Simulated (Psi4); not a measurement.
# HSE06/6-31G(d) (spherical functions) run of GaSiH7O (SMILES [SiH3][OH+][GaH3-])

What is the vertical ionisation energy of GaSiH7O at HSE06/6-31G* (spherical functions)? 

The results are computed with Psi4 1.11.

7 further runs of the same task are left out: 4 that didn't finish, 3 set aside as unsound or not needed. Runs told in other sessions of the task aren't counted.

### 1 The molecule

The species is GaSiH7O (10 atoms), meant as a singlet with charge 0. As SMILES, `[SiH3][OH+][GaH3-]`. The coordinates come from a PBE0-D4/def2-TZVP relaxation.

Bond lengths: Si1–O2 1.685 Å, O2–Ga3 2.176 Å, Si1–H4 1.485 Å, Si1–H5 1.480 Å, Si1–H6 1.475 Å, O2–H7 0.960 Å, Ga3–H8 1.571 Å, Ga3–H9 1.583 Å, Ga3–H10 1.578 Å. Some angles: Si1–O2–Ga3 118.1°, Si1–O2–H7 117.7°, Ga3–O2–H7 112.1°, O2–Si1–H4 106.7°, O2–Si1–H5 110.5°, O2–Si1–H6 105.9°, O2–Ga3–H8 100.1°, O2–Ga3–H9 92.2°, O2–Ga3–H10 95.6°, H4–Si1–H5 110.0°.

### 2 A single-point energy at HSE06/6-31G(d) (spherical functions)

Input file gah7osi.xyz:

```xyz
10
GaH7OSi
Si    -0.484700     0.680100    -1.289300
O     -0.772200    -0.233700     0.097500
Ga     0.882100    -0.551000     1.475200
H     -1.767100     0.740000    -2.035000
H      0.556000     0.040700    -2.124900
H     -0.069600     2.013200    -0.814500
H     -1.323900    -1.014800     0.010100
H      0.306600     0.146600     2.760300
H      1.885600     0.253500     0.552600
H      0.870300    -2.125600     1.370900
```

Input file run.py:

```python
import psi4

psi4.set_memory('2200 MB')
psi4.set_num_threads(1)
psi4.core.set_output_file('gah7osi.out', False)

with open('gah7osi.xyz') as f:
    atoms = ''.join(f.readlines()[2:])
m = psi4.geometry('0 1\n' + atoms + 'symmetry c1')

psi4.set_options({
    'puream': True,
    'e_convergence': 1e-09,
    'd_convergence': 1e-08,
    'scf_type': 'pk',
    'dft_radial_points': 99,
    'dft_spherical_points': 590,
})

energy_value = psi4.energy("hse06/6-31G*")
print('E =', round(energy_value, 9))
```

Command:

```
$ python run.py
```

gah7osi.out:

```text
[...]
  Running in c1 symmetry.
[...]
  Nuclear repulsion =  256.165787413938233
[...]
  Multiplicity = 1
[...]
  Nalpha       = 30
  Nbeta        = 30
[...]
    Number of basis functions: 78
[...]
   @RKS iter   1: -2290.97753843218106   -1.70656e+00   3.80549e-02 DIIS/ADIIS
[...]
   @RKS iter  12: -2293.03008987871317   -2.72848e-12   2.65447e-09 DIIS
[...]
    Orbital Energies [Eh]
    ---------------------
    Doubly Occupied:
       1A   -372.864917     2A    -66.282757     3A    -46.034771
       4A    -40.744884     5A    -40.742030     6A    -40.741909
       7A    -19.265393     8A     -5.538373     9A     -5.359099
      10A     -3.806193    11A     -3.798414    12A     -3.798056
      13A     -3.694352    14A     -3.691078    15A     -3.690658
      16A     -1.071441    17A     -0.812139    18A     -0.807322
      19A     -0.806931    20A     -0.803806    21A     -0.803649
      22A     -0.611798    23A     -0.522628    24A     -0.467091
      25A     -0.418660    26A     -0.384347    27A     -0.360180
      28A     -0.340515    29A     -0.272855    30A     -0.268215
[...]
  @RKS Final Energy: -2293.03008987871317
   => Energetics <=
    Nuclear Repulsion Energy =            256.1657874139382329
    One-Electron Energy =               -3703.0898107734965379
    Two-Electron Energy =                1235.3996497956625262
    DFT Exchange-Correlation Energy =     -81.5057163148173771
    Empirical Dispersion Energy =           0.0000000000000000
    VV10 Nonlocal Energy =                  0.0000000000000000
    Total Energy =                      -2293.0300898787131700
[...]
 Multipole Moments:
 ------------------------------------------------------------------------------------
     Multipole            Electronic (a.u.)      Nuclear  (a.u.)        Total (a.u.)
 ------------------------------------------------------------------------------------
 L = 1.  Multiply by 2.5417464519 to convert [e a0] to [Debye]
 Dipole X            :          4.3936898           -5.3705368           -0.9768471
 Dipole Y            :         -3.6898883            3.6780657           -0.0118225
 Dipole Z            :          8.8388103           -9.9690827           -1.1302724
 Magnitude           :                                                    1.4939497
[...]
```

On the terminal:

```text
E = -2293.030089879
```

Run time: 34 s. Hardware: 1 thread of Intel Xeon 6975P-C (Granite Rapids), shared host; peak memory 1.3 GiB.

### 3 The doublet cation at the same level

Input file gah7osi.py:

```python
import psi4

psi4.set_memory(2200000000)
psi4.set_num_threads(1)
psi4.core.set_output_file('output.dat', False)

geom = psi4.geometry("""
1 2
Si
O 1 1.685497
Ga 2 2.176108 1 118.05296
H 1 1.484657 2 106.72622 3 -179.80058
H 1 1.479904 4 109.95331 2 119.88182
H 1 1.474754 5 111.98742 4 -124.69543
H 2 0.960275 1 117.65245 6 159.7671
H 3 1.57141 2 100.05588 7 -100.06767
H 3 1.582853 8 118.89619 2 98.21709
H 3 1.578095 8 119.62106 9 159.35152
symmetry c1
no_reorient
no_com
""")

psi4.set_options({
    'basis': '6-31G*',
    'reference': 'uks',
    'puream': True,
    'e_convergence': 1e-09,
    'd_convergence': 1e-08,
    'scf_type': 'pk',
    'dft_radial_points': 99,
    'dft_spherical_points': 590,
    'maxiter': 100,
})

e, wfn = psi4.energy('HSE06', molecule=geom, return_wfn=True)
psi4.oeprop(wfn, 'WIBERG_LOWDIN_INDICES', 'DIPOLE', 'QUADRUPOLE', title='HSE06')
print(f'HSE06 energy: {e:.10f} Eh')
```

Command:

```
$ python gah7osi.py
```

output.dat:

```text
[...]
  Running in c1 symmetry.
[...]
  Nuclear repulsion =  256.165784262817851
[...]
  Multiplicity = 2
[...]
  Nalpha       = 30
  Nbeta        = 29
[...]
    Number of basis functions: 78
[...]
   @UKS iter   1: -2290.54713178174916   -1.27616e+00   3.79660e-02 DIIS/ADIIS
[...]
   @UKS iter  20: -2292.66113913517302   -7.73070e-12   5.79844e-09 DIIS
[...]
   @S^2 Observed:                7.604111033E-01
[...]
    Orbital Energies [Eh]
    ---------------------
    Alpha Occupied:
       1A   -373.140595     2A    -66.435274     3A    -46.309875
       4A    -41.019002     5A    -41.018751     6A    -41.016760
       7A    -19.468918     8A     -5.813508     9A     -5.513442
      10A     -4.078980    11A     -4.077691    12A     -4.071478
      13A     -3.849390    14A     -3.844700    15A     -3.844450
      16A     -1.270490    17A     -1.088726    18A     -1.083233
      19A     -1.081818    20A     -1.079009    21A     -1.076760
      22A     -0.796030    23A     -0.734213    24A     -0.673298
      25A     -0.621209    26A     -0.607809    27A     -0.563433
      28A     -0.529172    29A     -0.512130    30A     -0.500349
    Alpha Virtual:
[...]
  @UKS Final Energy: -2292.66113913517302
   => Energetics <=
    Nuclear Repulsion Energy =            256.1657842628178514
    One-Electron Energy =               -3689.3989782871894931
    Two-Electron Energy =                1221.8275744637483058
    DFT Exchange-Correlation Energy =     -81.2555195745500782
    Empirical Dispersion Energy =           0.0000000000000000
    VV10 Nonlocal Energy =                  0.0000000000000000
    Total Energy =                      -2292.6611391351734710
  UHF NO Occupations:
  HONO-2 :   28  A 1.9990665
  HONO-1 :   29  A 1.9959104
[...]
 Multipole Moments:
 ------------------------------------------------------------------------------------
     Multipole            Electronic (a.u.)      Nuclear  (a.u.)        Total (a.u.)
 ------------------------------------------------------------------------------------
 L = 1.  Multiply by 2.5417464519 to convert [e a0] to [Debye]
 Dipole X            :          0.5279522           -0.5210795            0.0068727
 Dipole Y            :         -7.0776468            7.4401517            0.3625049
 Dipole Z            :          9.6713352           -9.2804123            0.3909229
 Magnitude           :                                                    0.5331770
 L = 2.  Multiply by 1.3450342976 to convert [e a0^2] to [Debye ang]
 Quadrupole XX       :        -49.4460424           24.9751866          -24.4708558
 Quadrupole XY       :          1.9825683           -3.8598433           -1.8772750
[...]
```

Standard output:

```text
HSE06 energy: -2292.6611391352 Eh
```

It took 62 s on 1 thread of Intel Xeon 6975P-C (Granite Rapids), shared host; peak memory 1.3 GiB.

### 4 Outcome

At HSE06/6-31G* (spherical functions):

| quantity | value |
| --- | --- |
| singlet GaSiH7O: total energy | -2293.03009 Eh |
| singlet GaSiH7O: dipole moment | 3.80 D |
| singlet GaSiH7O: HOMO energy | -7.30 eV |
| singlet GaSiH7O: LUMO energy | -1.06 eV |
| singlet GaSiH7O: HOMO–LUMO gap | 6.24 eV |
| doublet cation: total energy | -2292.66114 Eh |
| doublet cation: HOMO energy (highest over α and β) | -13.41 eV |
| doublet cation: LUMO energy (lowest over α and β) | -12.66 eV |
| doublet cation: ⟨S²⟩ | 0.760 |
| vertical ionisation energy (to the doublet cation) | 10.040 eV |

What this shows: The vertical ionisation energy comes to 10.04 eV (969 kJ/mol). The negative HOMO energy of the first species, 7.30 eV, lies 2.74 eV below that difference. 
